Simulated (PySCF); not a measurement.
# C₄H₇FO₃S: a tour of settings, part 2 of 2

PySCF 2.14.0. Atoms count from 0. The steps go on from the part before.

## 5. Shielding tensors: OPBE/pcseg-1

What the job is given:

```
{"job": {"kind": "nmr", "xc": "OPBE", "basis": "pcseg-1", "pop": false}, "charge": 0, "multiplicity": 1}
C      2.018599     0.748007    -0.032616
C      0.577748     0.462467     0.357887
F      0.432494     0.764309     1.713964
C      0.151022    -1.008132     0.194750
C     -1.355138    -0.983126     0.283206
S     -1.693441     0.487936    -0.727138
O     -2.803958     1.252562    -0.279157
O     -1.621094     0.144272    -2.109019
O     -0.301384     1.267106    -0.332254
H      2.146843     0.563263    -1.094402
H      2.685863     0.112391     0.543192
H      2.240719     1.790292     0.179346
H      0.621841    -1.615234     0.967457
H      0.460813    -1.352129    -0.792201
H     -1.845927    -1.834702    -0.170744
H     -1.722599    -0.790339     1.286317
```

Method: GIAO OPBE/pcseg-1 NMR shielding, non-relativistic, gas phase.

What it wrote:

```text
coarse grid: 14656 points
cycle   1  E = -879.5037649508  dE =  1.960e+00  |g| = 1.237e+00  |ddm| = 4.457e+00
cycle   2  E = -878.2887949007  dE =  1.215e+00  |g| = 2.790e+00  |ddm| = 3.702e+00
cycle   3  E = -879.7594588481  dE = -1.471e+00  |g| = 4.247e-01  |ddm| = 2.931e+00
cycle   4  E = -879.7957287923  dE = -3.627e-02  |g| = 1.525e-01  |ddm| = 5.159e-01
cycle   5  E = -879.7990225616  dE = -3.294e-03  |g| = 7.220e-02  |ddm| = 1.655e-01
cycle   6  E = -879.8001306910  dE = -1.108e-03  |g| = 1.413e-02  |ddm| = 7.439e-02
cycle   7  E = -879.8001687968  dE = -3.811e-05  |g| = 5.151e-03  |ddm| = 1.776e-02
cycle   8  E = -879.8001738411  dE = -5.044e-06  |g| = 1.978e-03  |ddm| = 5.957e-03
final grid: 139416 points
cycle   9  E = -879.9143877484  dE = -3.747e-05  |g| = 3.169e-02  |ddm| = 7.370e-02
cycle  10  E = -879.9138105159  dE =  5.772e-04  |g| = 6.171e-02  |ddm| = 9.127e-02
cycle  11  E = -879.9145815774  dE = -7.711e-04  |g| = 7.358e-03  |ddm| = 6.332e-02
cycle  12  E = -879.9145926335  dE = -1.106e-05  |g| = 1.903e-03  |ddm| = 8.234e-03
cycle  13  E = -879.9145932916  dE = -6.581e-07  |g| = 6.812e-04  |ddm| = 2.210e-03
cycle  14  E = -879.9145933911  dE = -9.959e-08  |g| = 1.057e-04  |ddm| = 7.397e-04
cycle  15  E = -879.9145933934  dE = -2.259e-09  |g| = 3.102e-05  |ddm| = 1.426e-04
cycle  16  E = -879.9145933936  dE = -1.737e-10  |g| = 1.468e-05  |ddm| = 4.124e-05
converged SCF energy = -879.9145933936

GIAO shielding tensors (ppm)
atom      isotropic    diamagn.    paramagn.     s11        s22        s33       span
  0 C      168.505     246.942     -78.437    147.890    161.723    195.902     48.012
  1 C       74.253     246.769    -172.515     56.627     64.983    101.150     44.523
  2 F      281.542     478.692    -197.150    167.303    307.377    369.947    202.644
  3 C      156.267     253.390     -97.123    140.290    148.485    180.027     39.737
  4 C      144.697     258.914    -114.216    120.635    129.859    183.598     62.963
  5 S      161.373    1051.753    -890.380     38.901    134.188    311.030    272.129
  6 O       98.624     390.594    -291.970     75.262     85.593    135.017     59.755
  7 O      101.192     394.420    -293.228     77.355     87.150    139.071     61.716
  8 O       94.318     404.741    -310.423     -1.102    106.743    177.314    178.416
  9 H       30.418      29.818       0.600     26.327     28.668     36.258      9.932
 10 H       30.128      29.504       0.624     26.326     28.081     35.977      9.651
 11 H       29.576      28.584       0.993     25.762     27.376     35.591      9.829
 12 H       29.313      32.310      -2.997     25.499     27.529     34.911      9.412
 13 H       29.503      33.238      -3.735     25.905     28.361     34.245      8.339
 14 H       28.928      30.324      -1.396     26.016     26.803     33.965      7.949
 15 H       28.673      31.788      -3.114     25.479     26.666     33.875      8.396
```

Run time: 29 s. Hardware: 1 thread of Arm Neoverse V2, shared host; peak memory 0.8 GiB.

Shifts follow as δ = σ(reference) − σ, with reference shieldings (ppm) from runs at the same level and on the same kind of geometry: 1H TMS 31.85, 13C TMS 196.0, 19F CFCl3 157.5, 17O H2O 336.3. The references are single molecules in the gas phase, so shifts against H2O, NH3, PH3, H3PO4 or CFCl3 are not on the usual liquid scales and can be off by tens of ppm. Atoms listed in one row are averaged.

```
       atoms                                     environment  σ (ppm)  δ (ppm)
          C1  fully substituted sp3 carbon bonded to F and O     74.3    121.7
          C4                             sp3 CH2 bonded to S    144.7     51.3
          C3                               sp3 CH2 in a ring    156.3     39.7
          C0                                   methyl carbon    168.5     27.5
         H15              hydrogen on an sp3 CH2 bonded to S    28.67     3.17
         H14              hydrogen on an sp3 CH2 bonded to S    28.93     2.92
         H12                hydrogen on an sp3 CH2 in a ring    29.31     2.54
         H13                hydrogen on an sp3 CH2 in a ring    29.50     2.34
H9, H10, H11                     hydrogen on a methyl carbon    30.04     1.81
          F2                       fluorine on an sp3 carbon    281.5   -124.1
          S5                                 sulfonyl sulfur      161        –
          O8     oxygen bonded to C, S, in a 5-membered ring     94.3    242.0
          O6                                      S=O oxygen     98.6    237.7
          O7                                      S=O oxygen    101.2    235.1
```

Ring of atoms C1, C3, C4, S5, O8: NICS(0) -7.4, NICS(1) -3.7, NICS(1)zz -2.7 ppm (means of both faces).

## 6. NMR shieldings: BHandHLYP/6-31G in dichloromethane

Settings changed since step 5:

```diff
@@ -1,2 +1,2 @@
-{"job": {"kind": "nmr", "xc": "OPBE", "basis": "pcseg-1", "pop": false}, "charge": 0, "multiplicity": 1}
+{"job": {"kind": "nmr", "xc": "BHandHLYP", "basis": "6-31G", "solvent": "dichloromethane", "pop": false, "scf": {"aux": "def2-universal-jkfit"}, "grid": 4}, "charge": 0, "multiplicity": 1}
 C      2.018599     0.748007    -0.032616
```

Method: GIAO BHandHLYP/6-31G NMR shielding, non-relativistic, IEF-PCM dichloromethane.

What it wrote:

```text
final grid: 366696 points
cycle   1  E = -879.2668544496  dE =  2.952e+00  |g| = 1.247e+00  |ddm| = 4.197e+00
cycle   2  E = -879.1775407896  dE =  8.931e-02  |g| = 1.492e+00  |ddm| = 3.341e+00
cycle   3  E = -879.6175478771  dE = -4.400e-01  |g| = 1.670e-01  |ddm| = 1.871e+00
cycle   4  E = -879.6228111026  dE = -5.263e-03  |g| = 5.529e-02  |ddm| = 1.953e-01
cycle   5  E = -879.6233650762  dE = -5.540e-04  |g| = 1.767e-02  |ddm| = 6.216e-02
cycle   6  E = -879.6234386352  dE = -7.356e-05  |g| = 2.730e-03  |ddm| = 2.210e-02
cycle   7  E = -879.6234408766  dE = -2.241e-06  |g| = 9.985e-04  |ddm| = 4.611e-03
cycle   8  E = -879.6234411488  dE = -2.721e-07  |g| = 3.615e-04  |ddm| = 1.640e-03
cycle   9  E = -879.6234411739  dE = -2.514e-08  |g| = 1.159e-04  |ddm| = 4.449e-04
cycle  10  E = -879.6234411768  dE = -2.926e-09  |g| = 5.604e-05  |ddm| = 1.941e-04
cycle  11  E = -879.6234411774  dE = -6.189e-10  |g| = 1.135e-05  |ddm| = 6.055e-05
converged SCF energy = -879.6234411774

GIAO shielding tensors (ppm)
atom      isotropic    diamagn.    paramagn.     s11        s22        s33       span
  0 C      175.639     246.192     -70.553    153.663    169.533    203.720     50.057
  1 C       88.588     237.013    -148.424     69.189     86.148    110.429     41.240
  2 F      311.952     475.461    -163.510    196.078    341.595    398.182    202.103
  3 C      165.378     247.663     -82.285    147.318    157.400    191.416     44.098
  4 C      145.811     258.790    -112.979    115.311    122.230    199.893     84.582
  5 S      206.445    1047.354    -840.908    103.302    230.792    285.241    181.939
  6 O      132.414     395.456    -263.042     87.568     96.885    212.789    125.221
  7 O      137.087     397.705    -260.619     83.366     93.885    234.009    150.642
  8 O      112.506     411.565    -299.059      0.690    114.460    222.367    221.676
  9 H       31.633      28.669       2.964     27.182     30.053     37.665     10.483
 10 H       31.255      28.927       2.328     26.867     29.309     37.587     10.720
 11 H       30.912      28.861       2.051     26.540     28.679     37.517     10.977
 12 H       30.035      29.641       0.394     25.270     28.174     36.660     11.391
 13 H       30.427      29.498       0.929     26.040     29.386     35.856      9.816
 14 H       29.649      29.527       0.122     25.475     27.349     36.123     10.648
 15 H       29.425      29.831      -0.406     25.225     27.219     35.831     10.607
```

Run time: 25 s. Hardware: 1 thread of Arm Neoverse V2, shared host; peak memory 0.87 GiB.

In short: σ C1 88.6, C4 145.8, C3 165.4, C0 175.6, H15 29.43, H14 29.65 ppm.

## 7. Comparing the runs: spin-spin couplings

Couplings (Hz), each a mean over the pairs like the one named, with basis size and wall time:

```csv
run,C1–F2,C4–H14,C3–H12,C4–H15,C3–H13,C0–H9,F2–O8,functions,time
PBE0/MINI in chloroform,-308.0,83.2,79.9,78.4,73.7,72.2,-34.0,56,6.1 s
B3LYP/MINI,-317.3,82.4,79.1,77.8,72.6,71.7,-34.1,56,9.5 s
```

## 8. Comparing the runs: NMR shifts

Isotropic shieldings (ppm) of some atoms, chosen among heavy atoms and hydrogens apart, means over like atoms, with basis size and wall time:

```csv
run,H13,H9,F2,S5,O8,O6,O7,functions,time
OPBE/pcseg-1,29.50,30.04,281.5,161,94.3,98.6,101.2,165,29 s
BHandHLYP/6-31G in dichloromethane,30.43,31.27,312.0,206,112.5,132.4,137.1,99,25 s
```

## 9. Summary of results

What follows sums up all 2 parts.

| quantity | value |
| --- | --- |
| lowest singlet (PBE0/def2-SVPD) | 8.04 eV (154 nm), f = 0.001 |
| brightest single state of those computed | state 24, 9.91 eV, f = 0.084 |
| lowest triplet | 7.57 eV |
| largest coupling of the table (PBE0/MINI) | 1J(C,F) C1–F2, -308.0 Hz |
| 13C shifts against TMS (OPBE/pcseg-1) | 121.7, 51.3, 39.7, 27.5 ppm |
| 1H shifts against TMS (OPBE/pcseg-1, means over atoms taken as alike) | 3.17, 2.92, 2.54, 2.34, 1.81 ppm |
| 19F shifts against CFCl3 (OPBE/pcseg-1) | -124.1 ppm |
| 17O shifts against H2O (OPBE/pcseg-1) | 242.0, 237.7, 235.1 ppm |
| shieldings of S (OPBE/pcseg-1) | S5 161.4 ppm |
| range of J(C1,F2), mean over like pairs | -317.3 to -308.0 Hz |
| range of the shielding of S5 | 161 to 206 ppm |
| property runs in this session | 5, of which 0 failed and 2 gave unsound results |

**Reading.** Single values in the summary come from the first run of each kind that ended normally (PBE0/def2-SVPD; PBE0/MINI; OPBE/pcseg-1), which need not be the best level. A minimal basis gives no usable values, so read them as a test of settings alone. The lowest singlet, at 8.04 eV, is HOMO→LUMO 0.76, HOMO→LUMO+4 0.14 and is dark; of the 25 states computed, the strongest absorption comes from state 24 at 9.91 eV. The lowest triplet lies 0.47 eV below the lowest singlet (triplets in Tamm-Dancoff, singlets in full TDDFT). States above −ε(HOMO) lie where TDDFT describes them poorly and they hang on the basis; the brightest is among them. In the run at PBE0/MINI, the largest coupling of the table is C1–F2, -308.0 Hz, of which the Fermi-contact term gives -292.1 Hz. Couplings across rotatable bonds belong to this one conformer; where others are populated, the observed values are averages. At OPBE/pcseg-1: Shielding is most anisotropic at S5 (span 272 ppm, paramagnetic term -890 ppm). The coupling C1–F2, as a mean over pairs of its kind, runs from -317.3 Hz (B3LYP/MINI) to -308.0 Hz (PBE0/MINI in chloroform). In ppm, S5 moves most: its shielding spreads over 45 ppm, from 161 (OPBE/pcseg-1) to 206 (BHandHLYP/6-31G in dichloromethane). Couplings from bases without tight functions are rough.
